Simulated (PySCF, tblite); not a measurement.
# C₅H₁₀Se: diradical character, part 2 of 3

tblite 0.8.0 and PySCF 2.14.0. Atoms count from 0. Earlier steps stand in the parts before.

## (7) Diradical character: CAM-B3LYP/def2-SVP, geometry of multiplicity 3

What the job is given:

```
{"job": {"kind": "bs", "xc": "CAM-B3LYP", "basis": "def2-SVP", "rks": true, "grid": 1}, "charge": 0, "high_spin_multiplicity": 3}
C      1.253997    -0.373234    -0.758652
C     -0.082009    -0.082681    -0.157777
C      0.014256    -0.175657     1.373280
C     -0.540764     1.326909    -0.562051
C     -1.080906    -1.123831    -0.679878
Se     2.886898     0.464902    -0.623557
H      0.728555     0.563743     1.767060
H     -0.969355     0.021154     1.829798
H      0.343752    -1.177238     1.688912
H     -0.623557     1.416328    -1.655709
H     -1.527788     1.546735    -0.123686
H      0.170128     2.088422    -0.206348
H     -1.156077    -1.081052    -1.776626
H     -2.081233    -0.937877    -0.257748
H     -0.771954    -2.141864    -0.399567
H      3.420962    -0.316872     0.519629
```

With the program's defaults for keys left out, this is: CAM-B3LYP/def2-SVP high-spin, broken-symmetry and restricted single points, gas phase.

The program printed:

```text
high-spin state, multiplicity 3
final grid: 57952 points
cycle   1  E = -2597.5385353821  dE = -2.723e-02  |g| = 1.058e-01  |ddm| = 5.211e-01
cycle   2  E = -2597.5399713856  dE = -1.436e-03  |g| = 8.591e-02  |ddm| = 1.870e-01
cycle   3  E = -2597.5425705947  dE = -2.599e-03  |g| = 1.290e-02  |ddm| = 8.533e-02
cycle   4  E = -2597.5427286431  dE = -1.580e-04  |g| = 5.178e-03  |ddm| = 2.992e-02
cycle   5  E = -2597.5427859834  dE = -5.734e-05  |g| = 2.437e-03  |ddm| = 1.819e-02
cycle   6  E = -2597.5427955231  dE = -9.540e-06  |g| = 8.095e-04  |ddm| = 8.250e-03
cycle   7  E = -2597.5427971405  dE = -1.617e-06  |g| = 3.182e-04  |ddm| = 4.010e-03
cycle   8  E = -2597.5427972811  dE = -1.406e-07  |g| = 1.116e-04  |ddm| = 1.113e-03
cycle   9  E = -2597.5427973056  dE = -2.452e-08  |g| = 3.629e-05  |ddm| = 5.050e-04
cycle  10  E = -2597.5427973076  dE = -1.953e-09  |g| = 1.327e-05  |ddm| = 1.408e-04
converged SCF energy = -2597.5427973076

broken-symmetry state, M_S = 0, start: spins of the second site flipped
final grid: 57952 points
cycle   1  E = -2597.5255745355  dE = -3.548e-03  |g| = 1.384e-02  |ddm| = 1.385e-01
cycle   2  E = -2597.5258596786  dE = -2.851e-04  |g| = 5.294e-03  |ddm| = 4.501e-02
cycle   3  E = -2597.5259239822  dE = -6.430e-05  |g| = 3.866e-03  |ddm| = 2.232e-02
cycle   4  E = -2597.5259429898  dE = -1.901e-05  |g| = 1.463e-03  |ddm| = 8.841e-03
cycle   5  E = -2597.5259515119  dE = -8.522e-06  |g| = 9.583e-04  |ddm| = 8.997e-03
cycle   6  E = -2597.5259535007  dE = -1.989e-06  |g| = 4.458e-04  |ddm| = 3.162e-03
cycle   7  E = -2597.5259546537  dE = -1.153e-06  |g| = 3.812e-04  |ddm| = 2.278e-03
cycle   8  E = -2597.5259558663  dE = -1.213e-06  |g| = 3.652e-04  |ddm| = 2.424e-03
cycle   9  E = -2597.5259566848  dE = -8.185e-07  |g| = 3.642e-04  |ddm| = 1.664e-03
cycle  10  E = -2597.5259572070  dE = -5.223e-07  |g| = 3.657e-04  |ddm| = 1.060e-03
cycle  11  E = -2597.5259527345  dE =  4.472e-06  |g| = 3.539e-04  |ddm| = 9.216e-03
cycle  12  E = -2597.5259394304  dE =  1.330e-05  |g| = 3.190e-04  |ddm| = 3.001e-02
cycle  13  E = -2597.5259213370  dE =  1.809e-05  |g| = 3.180e-04  |ddm| = 5.111e-02
cycle  14  E = -2597.5259212897  dE =  4.728e-08  |g| = 3.090e-04  |ddm| = 1.946e-04
cycle  15  E = -2597.5259187130  dE =  2.577e-06  |g| = 3.126e-04  |ddm| = 9.051e-03
cycle  16  E = -2597.5259060775  dE =  1.264e-05  |g| = 3.062e-04  |ddm| = 6.236e-02
cycle  17  E = -2597.5259062846  dE = -2.071e-07  |g| = 2.025e-04  |ddm| = 1.283e-03
cycle  18  E = -2597.5259030825  dE =  3.202e-06  |g| = 3.153e-04  |ddm| = 3.419e-02
cycle  19  E = -2597.5259028756  dE =  2.068e-07  |g| = 2.719e-04  |ddm| = 5.568e-03
cycle  20  E = -2597.5259027335  dE =  1.421e-07  |g| = 5.456e-05  |ddm| = 8.079e-03
cycle  21  E = -2597.5259026594  dE =  7.411e-08  |g| = 2.825e-05  |ddm| = 6.314e-03
cycle  22  E = -2597.5259026564  dE =  3.034e-09  |g| = 1.863e-05  |ddm| = 2.942e-03
converged SCF energy = -2597.5259026564

<S^2> high spin = 2.0101, broken symmetry = 1.0069
E(HS) - E(BS) = -3707.95 cm-1
J_noodleman = 3707.95 cm-1
J_unprojected = 1853.97 cm-1
J_yamaguchi = 3696.18 cm-1

restricted closed-shell singlet
final grid: 57952 points
cycle   1  E = -2597.4882102359  dE = -9.643e-03  |g| = 8.274e-02  |ddm| = 4.835e-01
cycle   2  E = -2597.4888767079  dE = -6.665e-04  |g| = 7.126e-02  |ddm| = 2.400e-01
cycle   3  E = -2597.4901996490  dE = -1.323e-03  |g| = 1.312e-02  |ddm| = 9.974e-02
cycle   4  E = -2597.4902830195  dE = -8.337e-05  |g| = 4.964e-03  |ddm| = 3.503e-02
cycle   5  E = -2597.4903246696  dE = -4.165e-05  |g| = 2.914e-03  |ddm| = 2.366e-02
cycle   6  E = -2597.4903543421  dE = -2.967e-05  |g| = 2.379e-03  |ddm| = 2.096e-02
cycle   7  E = -2597.4903883814  dE = -3.404e-05  |g| = 2.117e-03  |ddm| = 2.656e-02
cycle   8  E = -2597.4904450407  dE = -5.666e-05  |g| = 1.659e-03  |ddm| = 5.280e-02
cycle   9  E = -2597.4905058776  dE = -6.084e-05  |g| = 1.158e-03  |ddm| = 7.933e-02
cycle  10  E = -2597.4905330074  dE = -2.713e-05  |g| = 8.174e-04  |ddm| = 5.969e-02
cycle  11  E = -2597.4905425653  dE = -9.558e-06  |g| = 3.159e-04  |ddm| = 3.981e-02
cycle  12  E = -2597.4905449024  dE = -2.337e-06  |g| = 2.163e-04  |ddm| = 2.707e-02
cycle  13  E = -2597.4905449804  dE = -7.800e-08  |g| = 6.202e-05  |ddm| = 2.971e-03
cycle  14  E = -2597.4905450021  dE = -2.161e-08  |g| = 1.237e-05  |ddm| = 3.248e-03
cycle  15  E = -2597.4905450022  dE = -1.482e-10  |g| = 7.441e-06  |ddm| = 1.287e-04
converged SCF energy = -2597.4905450022
```

Wall time 71 s (1 thread of Arm Neoverse N1, shared host); peak memory 0.68 GiB.

In short:

```
                                                                           quantity          value
                                                                      J (Yamaguchi)      3696 cm⁻¹
                                                      low less high spin, projected  21.2 kcal/mol
closed shell less high spin (no spin gap: the broken-symmetry state lies far lower)  32.8 kcal/mol
```

## (8) Diradical character: CAM-B3LYP/pcseg-1, geometry of multiplicity 3

The job, as its differences from that of step 7:

```diff
@@ -1,2 +1,2 @@
-{"job": {"kind": "bs", "xc": "CAM-B3LYP", "basis": "def2-SVP", "rks": true, "grid": 1}, "charge": 0, "high_spin_multiplicity": 3}
+{"job": {"kind": "bs", "xc": "CAM-B3LYP", "basis": "pcseg-1", "rks": true, "grid": 1, "x2c": false}, "charge": 0, "high_spin_multiplicity": 3}
 C      1.253997    -0.373234    -0.758652
```

Level: CAM-B3LYP/pcseg-1 high-spin, broken-symmetry and restricted single points, gas phase.

The program printed:

```text
high-spin state, multiplicity 3
final grid: 57952 points
cycle   1  E = -2597.6367503509  dE = -4.029e-01  |g| = 2.032e-01  |ddm| = 2.779e+00
cycle   2  E = -2597.6609233295  dE = -2.417e-02  |g| = 1.396e-01  |ddm| = 3.998e-01
cycle   3  E = -2597.6717626432  dE = -1.084e-02  |g| = 3.235e-02  |ddm| = 1.544e-01
cycle   4  E = -2597.6729892134  dE = -1.227e-03  |g| = 1.187e-02  |ddm| = 8.787e-02
cycle   5  E = -2597.6731949563  dE = -2.057e-04  |g| = 6.045e-03  |ddm| = 2.866e-02
cycle   6  E = -2597.6732560510  dE = -6.109e-05  |g| = 2.241e-03  |ddm| = 1.966e-02
cycle   7  E = -2597.6732674973  dE = -1.145e-05  |g| = 7.949e-04  |ddm| = 9.053e-03
cycle   8  E = -2597.6732691235  dE = -1.626e-06  |g| = 2.924e-04  |ddm| = 3.808e-03
cycle   9  E = -2597.6732693222  dE = -1.987e-07  |g| = 1.499e-04  |ddm| = 1.224e-03
cycle  10  E = -2597.6732693503  dE = -2.810e-08  |g| = 6.652e-05  |ddm| = 5.063e-04
cycle  11  E = -2597.6732693553  dE = -4.996e-09  |g| = 2.009e-05  |ddm| = 1.787e-04
converged SCF energy = -2597.6732693553

broken-symmetry state, M_S = 0, start: spins of the second site flipped
final grid: 57952 points
cycle   1  E = -2597.6565454206  dE = -3.584e-03  |g| = 1.397e-02  |ddm| = 1.273e-01
cycle   2  E = -2597.6568410652  dE = -2.956e-04  |g| = 5.403e-03  |ddm| = 4.348e-02
cycle   3  E = -2597.6569078675  dE = -6.680e-05  |g| = 4.104e-03  |ddm| = 2.225e-02
cycle   4  E = -2597.6569295928  dE = -2.173e-05  |g| = 1.605e-03  |ddm| = 9.200e-03
cycle   5  E = -2597.6569389735  dE = -9.381e-06  |g| = 9.364e-04  |ddm| = 8.703e-03
cycle   6  E = -2597.6569419326  dE = -2.959e-06  |g| = 4.848e-04  |ddm| = 4.344e-03
cycle   7  E = -2597.6569432208  dE = -1.288e-06  |g| = 4.217e-04  |ddm| = 2.388e-03
cycle   8  E = -2597.6569447011  dE = -1.480e-06  |g| = 3.959e-04  |ddm| = 2.819e-03
cycle   9  E = -2597.6569456899  dE = -9.888e-07  |g| = 3.967e-04  |ddm| = 1.906e-03
cycle  10  E = -2597.6569459305  dE = -2.406e-07  |g| = 3.978e-04  |ddm| = 4.650e-04
cycle  11  E = -2597.6569439738  dE =  1.957e-06  |g| = 3.917e-04  |ddm| = 3.783e-03
cycle  12  E = -2597.6569336730  dE =  1.030e-05  |g| = 3.654e-04  |ddm| = 2.103e-02
cycle  13  E = -2597.6569095105  dE =  2.416e-05  |g| = 3.591e-04  |ddm| = 6.097e-02
cycle  14  E = -2597.6569092920  dE =  2.186e-07  |g| = 3.397e-04  |ddm| = 7.355e-04
cycle  15  E = -2597.6569031437  dE =  6.148e-06  |g| = 3.510e-04  |ddm| = 2.066e-02
cycle  16  E = -2597.6568890121  dE =  1.413e-05  |g| = 5.902e-04  |ddm| = 7.800e-02
cycle  17  E = -2597.6568882987  dE =  7.134e-07  |g| = 8.472e-04  |ddm| = 3.940e-03
cycle  18  E = -2597.6568878123  dE =  4.864e-07  |g| = 5.870e-04  |ddm| = 1.950e-02
cycle  19  E = -2597.6568880888  dE = -2.765e-07  |g| = 6.610e-05  |ddm| = 9.290e-03
cycle  20  E = -2597.6568880950  dE = -6.199e-09  |g| = 2.373e-05  |ddm| = 4.335e-04
converged SCF energy = -2597.6568880950

<S^2> high spin = 2.0099, broken symmetry = 1.0068
E(HS) - E(BS) = -3595.27 cm-1
J_noodleman = 3595.27 cm-1
J_unprojected = 1797.64 cm-1
J_yamaguchi = 3583.94 cm-1

restricted closed-shell singlet
final grid: 57952 points
cycle   1  E = -2597.6219551364  dE = -8.698e-03  |g| = 7.984e-02  |ddm| = 4.480e-01
cycle   2  E = -2597.6224481318  dE = -4.930e-04  |g| = 6.962e-02  |ddm| = 2.095e-01
cycle   3  E = -2597.6238641722  dE = -1.416e-03  |g| = 1.206e-02  |ddm| = 9.416e-02
cycle   4  E = -2597.6239275531  dE = -6.338e-05  |g| = 4.076e-03  |ddm| = 2.912e-02
cycle   5  E = -2597.6239483264  dE = -2.077e-05  |g| = 2.055e-03  |ddm| = 1.593e-02
cycle   6  E = -2597.6239599643  dE = -1.164e-05  |g| = 1.463e-03  |ddm| = 1.240e-02
cycle   7  E = -2597.6239714789  dE = -1.151e-05  |g| = 1.315e-03  |ddm| = 1.435e-02
cycle   8  E = -2597.6239869035  dE = -1.542e-05  |g| = 1.061e-03  |ddm| = 2.259e-02
cycle   9  E = -2597.6240063566  dE = -1.945e-05  |g| = 7.707e-04  |ddm| = 3.718e-02
cycle  10  E = -2597.6240206263  dE = -1.427e-05  |g| = 4.644e-04  |ddm| = 4.449e-02
cycle  11  E = -2597.6240249017  dE = -4.275e-06  |g| = 2.008e-04  |ddm| = 3.067e-02
cycle  12  E = -2597.6240252290  dE = -3.273e-07  |g| = 1.348e-04  |ddm| = 6.452e-03
cycle  13  E = -2597.6240253353  dE = -1.063e-07  |g| = 5.206e-05  |ddm| = 5.714e-03
cycle  14  E = -2597.6240253386  dE = -3.272e-09  |g| = 2.160e-05  |ddm| = 5.012e-04
converged SCF energy = -2597.6240253386
```

Wall time 68 s (1 thread of Arm Neoverse N1, shared host); peak memory 0.85 GiB.

Key values:

```
                                                                           quantity          value
                                                                      J (Yamaguchi)      3584 cm⁻¹
                                                      low less high spin, projected  20.6 kcal/mol
closed shell less high spin (no spin gap: the broken-symmetry state lies far lower)  30.9 kcal/mol
```

## (9) Diradical character: CASSCF and SC-NEVPT2/def2-SVP, X2C (2,2), geometry of multiplicity 3

The job, as its differences from that of step 8:

```diff
@@ -1,2 +1,2 @@
-{"job": {"kind": "bs", "xc": "CAM-B3LYP", "basis": "pcseg-1", "rks": true, "grid": 1, "x2c": false}, "charge": 0, "high_spin_multiplicity": 3}
+{"job": {"kind": "cas", "basis": "def2-SVP", "active": "magnetic", "x2c": true, "orbitals": "low", "conv": 0.001}, "charge": 0, "high_spin_multiplicity": 3}
 C      1.253997    -0.373234    -0.758652
```

Method: CASSCF and SC-NEVPT2/def2-SVP spin states, scalar X2C, gas phase.

The program printed:

```text
start orbitals: natural orbitals of the high-spin HF determinant (converged)
active space: 2 electrons in 2 orbitals, 36 closed; orbitals optimised for multiplicities 1
macro   0  E = -2616.4165146531  dE =  0.000e+00  |g| = 2.761e-01
macro   1  E = -2616.4257786195  dE = -9.264e-03  |g| = 5.682e-02
macro   2  E = -2616.4266776389  dE = -8.990e-04  |g| = 2.780e-02
macro   3  E = -2616.4270105722  dE = -3.329e-04  |g| = 1.785e-02
macro   4  E = -2616.4272171712  dE = -2.066e-04  |g| = 1.439e-02
macro   5  E = -2616.4273967790  dE = -1.796e-04  |g| = 1.285e-02
macro   6  E = -2616.4275144861  dE = -1.177e-04  |g| = 8.300e-03
macro   7  E = -2616.4275662738  dE = -5.179e-05  |g| = 5.335e-03
macro   8  E = -2616.4275857912  dE = -1.952e-05  |g| = 3.914e-03
macro   9  E = -2616.4275925831  dE = -6.792e-06  |g| = 2.401e-03
macro  10  E = -2616.4275947749  dE = -2.192e-06  |g| = 1.461e-03
macro  11  E = -2616.4275959795  dE = -1.205e-06  |g| = 1.189e-03
macro  12  E = -2616.4275968800  dE = -9.005e-07  |g| = 1.078e-03
macro  13  E = -2616.4275974231  dE = -5.431e-07  |g| = 7.460e-04
CASSCF converged, mean energy = -2616.4275974231
2S+1 = 3  root 0  E(CAS) = -2616.43790596  E(NEVPT2) = -2617.36427787  occupations 1.000 1.000
2S+1 = 1  root 0  E(CAS) = -2616.42759742  E(NEVPT2) = -2617.33383555  occupations 1.805 0.195
2S+1 = 1  root 1  E(CAS) = -2616.30464082  E(NEVPT2) = -2617.31339943  occupations 1.004 0.996
2S+1 = 1  root 2  E(CAS) = -2616.20294219  E(NEVPT2) = -2617.23847929  occupations 1.805 0.195
D(spin-spin) = -0.7135 cm-1, E/D = 0.328
D(spin-orbit) = 0.2081 cm-1, D(total) = 0.8993 cm-1, E/D = 0.264
```

Run time: 24 s. Hardware: 1 thread of Arm Neoverse N1, shared host; peak memory 0.75 GiB.

J and the spin gap of this run are not to be taken as properties: the orbitals were optimised for multiplicity 1 alone, so the other state lies too high.

## (10) Diradical character: CASSCF and SC-NEVPT2/def2-SVP (2,2), geometry of multiplicity 1

What the job is given:

```
{"job": {"kind": "cas", "basis": "def2-SVP", "active": "magnetic"}, "charge": 0, "high_spin_multiplicity": 3}
C      1.371285    -0.592478    -0.147747
C     -0.039094    -0.089720     0.020099
C     -0.271741    -0.160958     1.542724
C     -0.403713     1.307932    -0.490858
C     -0.926807    -1.141766    -0.667916
Se     2.513522     0.634209    -0.844633
H      0.359403     0.566678     2.075548
H     -1.326213     0.073869     1.761865
H     -0.042396    -1.163758     1.929269
H     -0.234740     1.392619    -1.576571
H     -1.465470     1.533013    -0.302556
H      0.191005     2.088274     0.011711
H     -0.770901    -1.137976    -1.757631
H     -1.988496    -0.917982    -0.473614
H     -0.698101    -2.149275    -0.293484
H      3.717360    -0.224794    -0.809127
```

With the program's defaults for keys left out, this is: CASSCF and SC-NEVPT2/def2-SVP spin states, gas phase.

The program printed:

```text
start orbitals: natural orbitals of the high-spin HF determinant (converged)
active space: 2 electrons in 2 orbitals, 36 closed; orbitals optimised for multiplicities 3 1
macro   0  E = -2594.4497078002  dE =  0.000e+00  |g| = 1.933e-01
macro   1  E = -2594.4538701232  dE = -4.162e-03  |g| = 5.363e-02
macro   2  E = -2594.4544295487  dE = -5.594e-04  |g| = 2.667e-02
macro   3  E = -2594.4545100323  dE = -8.048e-05  |g| = 9.990e-03
macro   4  E = -2594.4545270903  dE = -1.706e-05  |g| = 3.596e-03
macro   5  E = -2594.4545293668  dE = -2.276e-06  |g| = 1.326e-03
macro   6  E = -2594.4545296595  dE = -2.928e-07  |g| = 4.271e-04
macro   7  E = -2594.4545296990  dE = -3.943e-08  |g| = 1.978e-04
CASSCF converged, mean energy = -2594.4545296990
2S+1 = 3  root 0  E(CAS) = -2594.44401137  E(NEVPT2) = -2595.36022047  occupations 1.000 1.000
2S+1 = 1  root 0  E(CAS) = -2594.46504803  E(NEVPT2) = -2595.39315007  occupations 1.930 0.070
2S+1 = 1  root 1  E(CAS) = -2594.34992591  E(NEVPT2) = -2595.30057510  occupations 1.007 0.993
2S+1 = 1  root 2  E(CAS) = -2594.20883491  E(NEVPT2) = -2595.16727792  occupations 1.930 0.070
D(spin-spin) = 0.6480 cm-1, E/D = 0.174
D(spin-orbit) = -1.0136 cm-1, D(total) = -0.7945 cm-1, E/D = 0.322
```

Run time: 22 s. Hardware: 1 thread of Arm Neoverse N1, shared host; peak memory 0.6 GiB.

From this job:

| quantity | value |
| --- | --- |
| low less high spin (NEVPT2) | -20.7 kcal/mol |
| diradical index y0 | 0.07 |
| zero-field D | -0.794 cm⁻¹ |

## (11) Diradical character: CAM-B3LYP/def2-SVP, geometry of multiplicity 1

The job, as its differences from that of step 10:

```diff
@@ -1,2 +1,2 @@
-{"job": {"kind": "cas", "basis": "def2-SVP", "active": "magnetic"}, "charge": 0, "high_spin_multiplicity": 3}
+{"job": {"kind": "bs", "xc": "CAM-B3LYP", "basis": "def2-SVP", "rks": true, "grid": 1}, "charge": 0, "high_spin_multiplicity": 3}
 C      1.371285    -0.592478    -0.147747
```

With the program's defaults for keys left out, this is: CAM-B3LYP/def2-SVP high-spin, broken-symmetry and restricted single points, gas phase.

The program printed:

```text
high-spin state, multiplicity 3
final grid: 57952 points
cycle   1  E = -2597.5164835124  dE = -2.702e-02  |g| = 1.072e-01  |ddm| = 5.434e-01
cycle   2  E = -2597.5178106471  dE = -1.327e-03  |g| = 8.730e-02  |ddm| = 1.915e-01
cycle   3  E = -2597.5204714226  dE = -2.661e-03  |g| = 1.225e-02  |ddm| = 8.430e-02
cycle   4  E = -2597.5205981658  dE = -1.267e-04  |g| = 4.736e-03  |ddm| = 2.739e-02
cycle   5  E = -2597.5206361284  dE = -3.796e-05  |g| = 2.098e-03  |ddm| = 1.441e-02
cycle   6  E = -2597.5206413123  dE = -5.184e-06  |g| = 6.560e-04  |ddm| = 5.719e-03
cycle   7  E = -2597.5206420211  dE = -7.088e-07  |g| = 2.583e-04  |ddm| = 2.256e-03
cycle   8  E = -2597.5206420857  dE = -6.464e-08  |g| = 9.142e-05  |ddm| = 6.281e-04
cycle   9  E = -2597.5206420967  dE = -1.100e-08  |g| = 3.238e-05  |ddm| = 2.690e-04
cycle  10  E = -2597.5206420979  dE = -1.161e-09  |g| = 1.160e-05  |ddm| = 8.161e-05
converged SCF energy = -2597.5206420979

broken-symmetry state, M_S = 0, start: spins of the second site flipped
final grid: 57952 points
cycle   1  E = -2597.5348929911  dE = -3.427e-02  |g| = 5.504e-02  |ddm| = 4.350e-01
cycle   2  E = -2597.5458220515  dE = -1.093e-02  |g| = 3.235e-02  |ddm| = 2.475e-01
cycle   3  E = -2597.5508530899  dE = -5.031e-03  |g| = 2.992e-02  |ddm| = 1.661e-01
cycle   4  E = -2597.5539506763  dE = -3.098e-03  |g| = 1.500e-02  |ddm| = 1.466e-01
cycle   5  E = -2597.5558348009  dE = -1.884e-03  |g| = 9.850e-03  |ddm| = 1.482e-01
cycle   6  E = -2597.5566932715  dE = -8.585e-04  |g| = 5.363e-03  |ddm| = 1.196e-01
cycle   7  E = -2597.5570010959  dE = -3.078e-04  |g| = 3.364e-03  |ddm| = 7.458e-02
cycle   8  E = -2597.5571705337  dE = -1.694e-04  |g| = 2.193e-03  |ddm| = 6.547e-02
cycle   9  E = -2597.5572596858  dE = -8.915e-05  |g| = 1.544e-03  |ddm| = 5.377e-02
cycle  10  E = -2597.5573106167  dE = -5.093e-05  |g| = 9.295e-04  |ddm| = 4.752e-02
cycle  11  E = -2597.5573403865  dE = -2.977e-05  |g| = 5.635e-04  |ddm| = 4.498e-02
cycle  12  E = -2597.5573566947  dE = -1.631e-05  |g| = 3.737e-04  |ddm| = 4.177e-02
cycle  13  E = -2597.5573619801  dE = -5.285e-06  |g| = 2.905e-04  |ddm| = 2.164e-02
cycle  14  E = -2597.5573662408  dE = -4.261e-06  |g| = 2.156e-04  |ddm| = 2.754e-02
cycle  15  E = -2597.5573680890  dE = -1.848e-06  |g| = 1.193e-04  |ddm| = 2.673e-02
cycle  16  E = -2597.5573682315  dE = -1.425e-07  |g| = 3.647e-05  |ddm| = 1.364e-02
cycle  17  E = -2597.5573682527  dE = -2.114e-08  |g| = 3.284e-05  |ddm| = 4.505e-03
cycle  18  E = -2597.5573682302  dE =  2.242e-08  |g| = 1.988e-05  |ddm| = 3.320e-03
cycle  19  E = -2597.5573682246  dE =  5.659e-09  |g| = 1.198e-05  |ddm| = 4.753e-04
converged SCF energy = -2597.5573682246

<S^2> high spin = 2.0076, broken symmetry = 0.0000
E(HS) - E(BS) = 8060.45 cm-1
J_noodleman = -8060.45 cm-1
J_unprojected = -4030.23 cm-1
J_yamaguchi = -4015.00 cm-1

restricted closed-shell singlet
final grid: 57952 points
cycle   1  E = -2597.5554861764  dE = -9.928e-03  |g| = 7.216e-02  |ddm| = 6.688e-01
cycle   2  E = -2597.5554637610  dE =  2.242e-05  |g| = 8.402e-02  |ddm| = 2.004e-01
cycle   3  E = -2597.5572958159  dE = -1.832e-03  |g| = 1.165e-02  |ddm| = 1.168e-01
cycle   4  E = -2597.5573512996  dE = -5.548e-05  |g| = 4.749e-03  |ddm| = 2.003e-02
cycle   5  E = -2597.5573656612  dE = -1.436e-05  |g| = 1.947e-03  |ddm| = 1.417e-02
cycle   6  E = -2597.5573680156  dE = -2.354e-06  |g| = 5.727e-04  |ddm| = 5.636e-03
cycle   7  E = -2597.5573682400  dE = -2.243e-07  |g| = 1.612e-04  |ddm| = 2.102e-03
cycle   8  E = -2597.5573682522  dE = -1.218e-08  |g| = 6.749e-05  |ddm| = 4.523e-04
cycle   9  E = -2597.5573682545  dE = -2.320e-09  |g| = 1.225e-05  |ddm| = 2.107e-04
converged SCF energy = -2597.5573682545
```

It took 63 s on 1 thread of Arm Neoverse N1, shared host; peak memory 0.68 GiB.

The broken-symmetry state collapsed to a closed shell, so its J has no meaning.

In short:

| quantity | value |
| --- | --- |
| closed shell less high spin | -23.0 kcal/mol |

(Continued in part 3 of 3.)
